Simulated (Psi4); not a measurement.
**wB97X/6-311+G(d,p) run of CH2BClN− (SMILES N#C[BH2-]Cl)**

What is the vertical singlet–triplet gap of CH2BClN− at wB97X/6-311+G**? 

The results are computed with Psi4 1.11.

3 further runs of the same task are left out: 3 set aside as unsound or not needed.

### 1 The structure to begin with

CH2BClN−: 6 atoms, total charge -1, spin state singlet. SMILES: `N#C[BH2-]Cl`. The shape is that of a GFN2-xTB optimisation.

Bond lengths: N1–C2 1.154 Å, C2–B3 1.552 Å, B3–Cl4 1.902 Å, B3–H5 1.204 Å, B3–H6 1.204 Å. Angles: N1–C2–B3 178.4°, C2–B3–Cl4 106.9°, C2–B3–H5 110.9°, C2–B3–H6 110.9°, Cl4–B3–H5 107.2°, Cl4–B3–H6 107.2°, H5–B3–H6 113.4°.

### 2 Energy and gradient at wB97X/6-311+G(d,p)

Input file job.json:

```json
{
 "schema_name": "qcschema_input",
 "schema_version": 1,
 "molecule": {
  "schema_name": "qcschema_molecule",
  "schema_version": 2,
  "symbols": ["N", "C", "B", "Cl", "H", "H"],
  "geometry": [1.41434662, -3.68271717, 1.51852722, 0.76959096, -1.74208182, 0.76227772, -0.02800574, 0.90054898, -0.2277309, -3.31883151, 0.54216243, -1.62990768, 1.34648656, 1.58827701, -1.90484393, -0.18358689, 2.39381057, 1.48169646],
  "molecular_charge": -1,
  "molecular_multiplicity": 1,
  "fix_symmetry": "c1",
  "fix_com": true,
  "fix_orientation": true
 },
 "driver": "gradient",
 "model": {
  "method": "wb97x",
  "basis": "6-311+G**"
 },
 "keywords": {
  "puream": true,
  "e_convergence": 1e-09,
  "d_convergence": 1e-08,
  "scf_type": "pk",
  "dft_radial_points": 99,
  "dft_spherical_points": 590,
  "scf_properties": ["QUADRUPOLE", "DIPOLE", "MULLIKEN_CHARGES"]
 }
}
```

The run is started by

```sh
$ psi4 --qcschema job.json -n 1 --memory 1600MB
```

stdout:

```text
Psi4 1.11 release

gradient() will perform analytic gradient computation.

   => Loading Basis Set <=

    Name: 6-311+G**
    Role: ORBITAL
    Keyword: BASIS

         ---------------------------------------------------------
                                   SCF
                              RKS Reference
                        1 Threads,   1525 MiB Core
         ---------------------------------------------------------

  ==> Geometry <==

    Molecular point group: c1
    Full point group: C1

    Geometry (in Bohr), charge = -1, multiplicity = 1:

       Center              X                  Y                   Z               Mass
    ------------   -----------------  -----------------  -----------------  -----------------
         N            1.414346620000    -3.682717170000     1.518527220000    14.003074004430
         C            0.769590960000    -1.742081820000     0.762277720000    12.000000000000
         B           -0.028005740000     0.900548980000    -0.227730900000    11.009305360000
         CL          -3.318831510000     0.542162430000    -1.629907680000    34.968852682000
         H            1.346486560000     1.588277010000    -1.904843930000     1.007825032230
         H           -0.183586890000     2.393810570000     1.481696460000     1.007825032230

  Running in c1 symmetry.

  Rotational constants: A =      0.34814  B =      0.09276  C =      0.07457 [cm^-1]
  Rotational constants: A =  10437.07594  B =   2780.85812  C =   2235.43959 [MHz]
  Nuclear repulsion =  112.953645730134340

  Charge       = -1
  Multiplicity = 1
  Electrons    = 38
  Nalpha       = 19
  Nbeta        = 19

  ==> Algorithm <==

  SCF Algorithm Type is PK.
  DIIS enabled.
  MOM disabled.
  Fractional occupation disabled.
  Guess Type is SAD.
  Energy threshold   = 1.00e-09
  Density threshold  = 1.00e-08
  Integral threshold = 1.00e-12

  ==> Primary Basis <==

  Basis Set: 6-311+G**
    Blend: 6-311+G**
    Number of shells: 52
    Number of basis functions: 108
    Number of Cartesian functions: 112
    Spherical Harmonics?: true
    Max angular momentum: 2

  ==> DFT Potential <==

   => LibXC <=

    Version 7.1.2

   => Composite Functional: WB97X <=

    wB97X Hyb-GGA Exchange-Correlation Functional

    Deriv               =              1
    GGA                 =           TRUE
    Meta                =          FALSE

    Exchange Hybrid     =           TRUE
    MP2 Hybrid          =          FALSE

   => Exchange-Correlation Functionals <=

    1.0000   wB97X range-separated functional

   => Exact (HF) Exchange <=

    0.8423            HF,LR [omega = 0.3000]
    0.1577               HF

   => LibXC Density Thresholds  <==

    XC_HYB_GGA_XC_WB97X:  1.00E-14

   => Molecular Quadrature <=

    Radial Scheme          =       TREUTLER
    Pruning Scheme         =           NONE
    Nuclear Scheme         =       TREUTLER

    Blocking Scheme        =         OCTREE
    BS radius alpha        =              1
    Pruning alpha          =              1
    Radial Points          =             99
    Spherical Points       =            590
    Total Points           =         338357
    Total Blocks           =           2510
    Max Points             =            256
    Max Functions          =            103
    Weights Tolerance      =       1.00E-15

  ==> Integral Setup <==

  Using in-core PK algorithm.
   Calculation information:
      Number of atoms:                   6
      Number of AO shells:              52
      Number of primitives:             95
      Number of atomic orbitals:       112
      Number of basis functions:       108

      Integral cutoff                 1.00e-12
      Number of threads:                 1

  Performing in-core PK
  Using 51976323 doubles for integral storage.
  We computed 841647 shell quartets total.
  Whereas there are 950131 unique shell quartets.

  Computing range-separated integrals for PK
  We computed 841647 wK shell quartets total.
  Whereas there are 950131 wK unique shell quartets.

  ==> DiskJK: Disk-Based J/K Matrices <==

    J tasked:                  Yes
    K tasked:                  Yes
    wK tasked:                 Yes
    Omega:               3.000E-01
    Memory [MiB]:             1037
    Schwarz Cutoff:          1E-12

  Cached 12.5% of DFT collocation blocks in 0.102 [GiB].

  Minimum eigenvalue in the overlap matrix is 5.3622415291E-04.
  Reciprocal condition number of the overlap matrix is 6.6735869887E-05.
    Using symmetric orthogonalization.

  ==> Pre-Iterations <==

  SCF Guess: Superposition of Atomic Densities via on-the-fly atomic UHF (no occupation information).

   -------------------------
    Irrep   Nso     Nmo
   -------------------------
     A        108     108
   -------------------------
    Total     108     108
   -------------------------

  ==> Iterations <==

                        Total Energy        Delta E     RMS |[F,P]|

   @RKS iter SAD:  -578.08758141862256   -5.78088e+02   0.00000e+00
   @RKS iter   1:  -579.08099768376519   -9.93416e-01   4.94354e-03 ADIIS/DIIS
   @RKS iter   2:  -579.17219475050490   -9.11971e-02   3.48155e-03 ADIIS/DIIS
   @RKS iter   3:  -579.22478808098845   -5.25933e-02   1.12488e-03 ADIIS/DIIS
   @RKS iter   4:  -579.23089096517117   -6.10288e-03   2.14989e-04 ADIIS/DIIS
   @RKS iter   5:  -579.23123114940756   -3.40184e-04   4.31107e-05 DIIS
   @RKS iter   6:  -579.23125485420007   -2.37048e-05   1.16823e-05 DIIS
   @RKS iter   7:  -579.23125646223252   -1.60803e-06   3.17038e-06 DIIS
   @RKS iter   8:  -579.23125657937385   -1.17141e-07   8.29224e-07 DIIS
   @RKS iter   9:  -579.23125658844401   -9.07016e-09   1.49289e-07 DIIS
   @RKS iter  10:  -579.23125658885647   -4.12456e-10   5.38307e-08 DIIS
   @RKS iter  11:  -579.23125658889546   -3.89946e-11   1.34534e-08 DIIS
   @RKS iter  12:  -579.23125658889785   -2.38742e-12   3.17877e-09 DIIS
  Energy and wave function converged.

  ==> Post-Iterations <==

   Electrons on quadrature grid:
      Ntotal   =   37.9999998876 ; deviation = -1.124e-07

    Orbital Energies [Eh]
    ---------------------

    Doubly Occupied:

       1A   -101.300846     2A    -14.204285     3A    -10.093483
       4A     -9.336695     5A     -7.097393     6A     -7.091606
       7A     -7.091515     8A     -6.649225     9A     -0.850946
      10A     -0.742922    11A     -0.516537    12A     -0.355955
      13A     -0.317800    14A     -0.308185    15A     -0.294255
      16A     -0.252924    17A     -0.244969    18A     -0.212994
      19A     -0.195331

    Virtual:

      20A      0.188258    21A      0.197343    22A      0.208854
      23A      0.210304    24A      0.251987    25A      0.270656
      26A      0.279064    27A      0.284021    28A      0.291048
      29A      0.292652    30A      0.307348    31A      0.321672
      32A      0.339162    33A      0.369054    34A      0.387359
      35A      0.412874    36A      0.413750    37A      0.447731
      38A      0.454778    39A      0.455956    40A      0.468950
      41A      0.523186    42A      0.598158    43A      0.604503
      44A      0.652739    45A      0.702379    46A      0.732919
      47A      0.749936    48A      0.810410    49A      0.825353
      50A      0.847582    51A      0.849974    52A      0.855480
      53A      0.953731    54A      1.039928    55A      1.057613
      56A      1.060639    57A      1.125698    58A      1.165753
      59A      1.171464    60A      1.177398    61A      1.185510
      62A      1.235381    63A      1.321087    64A      1.344549
      65A      1.362788    66A      1.389886    67A      1.396176
      68A      1.531551    69A      1.597581    70A      1.614093
      71A      1.683847    72A      1.726466    73A      1.790051
      74A      1.904925    75A      1.914882    76A      2.048079
      77A      2.172773    78A      2.260421    79A      2.346485
      80A      2.372695    81A      2.381324    82A      2.419834
      83A      2.549131    84A      2.630774    85A      2.631206
      86A      2.732067    87A      2.865124    88A      2.873823
      89A      2.915139    90A      3.039179    91A      3.107714
      92A      3.130108    93A      3.160865    94A      3.196978
      95A      3.204753    96A      3.337653    97A      3.747311
      98A      4.293926    99A      4.299721   100A      4.874824
     101A     10.024162   102A     14.918367   103A     24.374530
     104A     26.193155   105A     26.255338   106A     26.639196
     107A     36.082821   108A    215.852152

    Final Occupation by Irrep:
              A
    DOCC [    19 ]
    NA   [    19 ]
    NB   [    19 ]

  @RKS Final Energy:  -579.23125658889785

   => Energetics <=

    Nuclear Repulsion Energy =            112.9536457301343404
    One-Electron Energy =               -1027.3917969906876806
    Two-Electron Energy =                 368.7648903288041993
    DFT Exchange-Correlation Energy =     -33.5579956571487514
    Empirical Dispersion Energy =           0.0000000000000000
    VV10 Nonlocal Energy =                  0.0000000000000000
    Total Energy =                       -579.2312565888978497

Computation Completed

Properties will be evaluated at   0.000000,   0.000000,   0.000000 [a0]

Properties computed using the SCF density matrix

 Multipole Moments:

 ------------------------------------------------------------------------------------
     Multipole            Electronic (a.u.)      Nuclear  (a.u.)        Total (a.u.)
 ------------------------------------------------------------------------------------

 L = 1.  Multiply by 2.5417464519 to convert [e a0] to [Debye]
 Dipole X            :         41.5616414          -40.8792926            0.6823488
 Dipole Y            :         19.4494257          -18.5299173            0.9195084
 Dipole Z            :         14.1556034          -14.0668757            0.0887278
 Magnitude           :                                                    1.1484634

 L = 2.  Multiply by 1.3450342976 to convert [e a0^2] to [Debye ang]
 Quadrupole XX       :       -238.8571952          206.6558319          -32.2013633
 Quadrupole XY       :         76.9615264          -73.5204717            3.4410546
 Quadrupole XZ       :       -111.0734833          107.7085536           -3.3649297
 Quadrupole YY       :       -164.9326024          130.4508116          -34.4817908
 Quadrupole YZ       :         66.0834392          -62.6402482            3.4431910
 Quadrupole ZZ       :        -99.7924436           70.8732237          -28.9192198
 Traceless XX        :        -70.9964481           70.6625428           -0.3339053
 Traceless YY        :          2.9281446           -5.5424775           -2.6143328
 Traceless ZZ        :         68.0683035          -65.1200653            2.9482382

 ------------------------------------------------------------------------------------
  Mulliken Charges: (a.u.)
   Center  Symbol    Alpha    Beta     Spin     Total
       1     N     3.73063  3.73063  0.00000 -0.46125
       2     C     2.95589  2.95589  0.00000  0.08822
       3     B     2.57478  2.57478  0.00000 -0.14957
       4    CL     8.67253  8.67253  0.00000 -0.34506
       5     H     0.53309  0.53309  0.00000 -0.06617
       6     H     0.53309  0.53309  0.00000 -0.06617

   Total alpha = 19.00000, Total beta = 19.00000, Total charge = -1.00000

	total time  =         14 seconds =       0.23 minutes

         ------------------------------------------------------------
                                   SCF GRAD
         ------------------------------------------------------------

  ==> Geometry <==

    Molecular point group: c1
    Full point group: C1

    Geometry (in Bohr), charge = -1, multiplicity = 1:

       Center              X                  Y                   Z               Mass
    ------------   -----------------  -----------------  -----------------  -----------------
         N            1.414346620000    -3.682717170000     1.518527220000    14.003074004430
         C            0.769590960000    -1.742081820000     0.762277720000    12.000000000000
         B           -0.028005740000     0.900548980000    -0.227730900000    11.009305360000
         CL          -3.318831510000     0.542162430000    -1.629907680000    34.968852682000
         H            1.346486560000     1.588277010000    -1.904843930000     1.007825032230
         H           -0.183586890000     2.393810570000     1.481696460000     1.007825032230

  Nuclear repulsion =  112.953645730134340

  ==> Basis Set <==

  Basis Set: 6-311+G**
    Blend: 6-311+G**
    Number of shells: 52
    Number of basis functions: 108
    Number of Cartesian functions: 112
    Spherical Harmonics?: true
    Max angular momentum: 2

  ==> DirectJKGrad: Integral-Direct SCF Gradients <==

    Gradient:                    1
    J tasked:                  Yes
    K tasked:                  Yes
    wK tasked:                 Yes
    Omega:               3.000E-01
    Integrals threads:           1
    Schwarz Cutoff:          1E-12

  ==> DFT Potential <==

   => LibXC <=

    Version 7.1.2

   => Composite Functional: WB97X <=

    wB97X Hyb-GGA Exchange-Correlation Functional

    Deriv               =              1
    GGA                 =           TRUE
    Meta                =          FALSE

    Exchange Hybrid     =           TRUE
    MP2 Hybrid          =          FALSE

   => Exchange-Correlation Functionals <=

    1.0000   wB97X range-separated functional

   => Exact (HF) Exchange <=

    0.8423            HF,LR [omega = 0.3000]
    0.1577               HF

   => LibXC Density Thresholds  <==

    XC_HYB_GGA_XC_WB97X:  1.00E-14

   => Molecular Quadrature <=

    Radial Scheme          =       TREUTLER
    Pruning Scheme         =           NONE
    Nuclear Scheme         =       TREUTLER

    Blocking Scheme        =         OCTREE
    BS radius alpha        =              1
    Pruning alpha          =              1
    Radial Points          =             99
    Spherical Points       =            590
    Total Points           =         338357
    Total Blocks           =           2510
    Max Points             =            256
    Max Functions          =            103
    Weights Tolerance      =       1.00E-15

  -Total Gradient:
     Atom            X                  Y                   Z
    ------   -----------------  -----------------  -----------------
       1       -0.002538939098     0.007309496279    -0.002853820288
       2       -0.006033039463     0.008490139410    -0.004806920425
       3        0.005190461407    -0.011329481443     0.005017496318
       4        0.009658243089    -0.000702601956     0.004526758099
       5       -0.004105350699    -0.001409687477     0.001159045713
       6       -0.002173260041    -0.002391950075    -0.003035303746

	total time  =          7 seconds =       0.12 minutes

    Psi4 run time: 0:00:21.37
```

The result, in JSON:

```text
{
 "driver": "gradient",
 "model": {
  "method": "wb97x",
  "basis": "6-311+G**"
 },
 "success": true,
 "return_result": [-0.002538939097975701, 0.007309496279496119, -0.0028538202883579833, -0.0060330394629244805, 0.008490139409562947, -0.004806920425401512, 0.005190461406774126, -0.011329481442862737, 0.005017496318197763, 0.009658243088819532, -0.0007026019556917564, 0.004526758098873429, -0.004105350698664481, -0.0014096874766023962, 0.0011590457128461268, -0.0021732600411187384, -0.002391950075253571, -0.003035303746452625],
 "properties": {
  "calcinfo_nbasis": 108,
  "calcinfo_nmo": 108,
  "calcinfo_nalpha": 19,
  "calcinfo_nbeta": 19,
  "calcinfo_natom": 6,
  "nuclear_repulsion_energy": 112.95364573013434,
  "return_energy": -579.2312565888978,
  "return_gradient": [-0.002538939097975701, 0.007309496279496119, -0.0028538202883579833, -0.0060330394629244805, 0.008490139409562947, -0.004806920425401512, 0.005190461406774126, -0.011329481442862737, 0.005017496318197763, 0.009658243088819532, -0.0007026019556917564, 0.004526758098873429, -0.004105350698664481, -0.0014096874766023962, 0.0011590457128461268, -0.0021732600411187384, -0.002391950075253571, -0.003035303746452625],
  "scf_one_electron_energy": -1027.3917969906877,
  "scf_two_electron_energy": 368.7648903288042,
  "scf_xc_energy": -33.55799565714875,
  "scf_dipole_moment": [0.682348789880507, 0.9195084018654605, 0.08872776832557072],
  "scf_total_energy": -579.2312565888978,
  "scf_total_gradient": [-0.002538939097975701, 0.007309496279496119, -0.0028538202883579833, -0.0060330394629244805, 0.008490139409562947, -0.004806920425401512, 0.005190461406774126, -0.011329481442862737, 0.005017496318197763, 0.009658243088819532, -0.0007026019556917564, 0.004526758098873429, -0.004105350698664481, -0.0014096874766023962, 0.0011590457128461268, -0.0021732600411187384, -0.002391950075253571, -0.003035303746452625],
  "scf_iterations": 12
 }
}
```

Run time: 22 s. Hardware: 1 thread of Intel Xeon 6975P-C (Granite Rapids), shared host; peak memory 0.72 GiB.

(Part 1 of 2 ends here.)
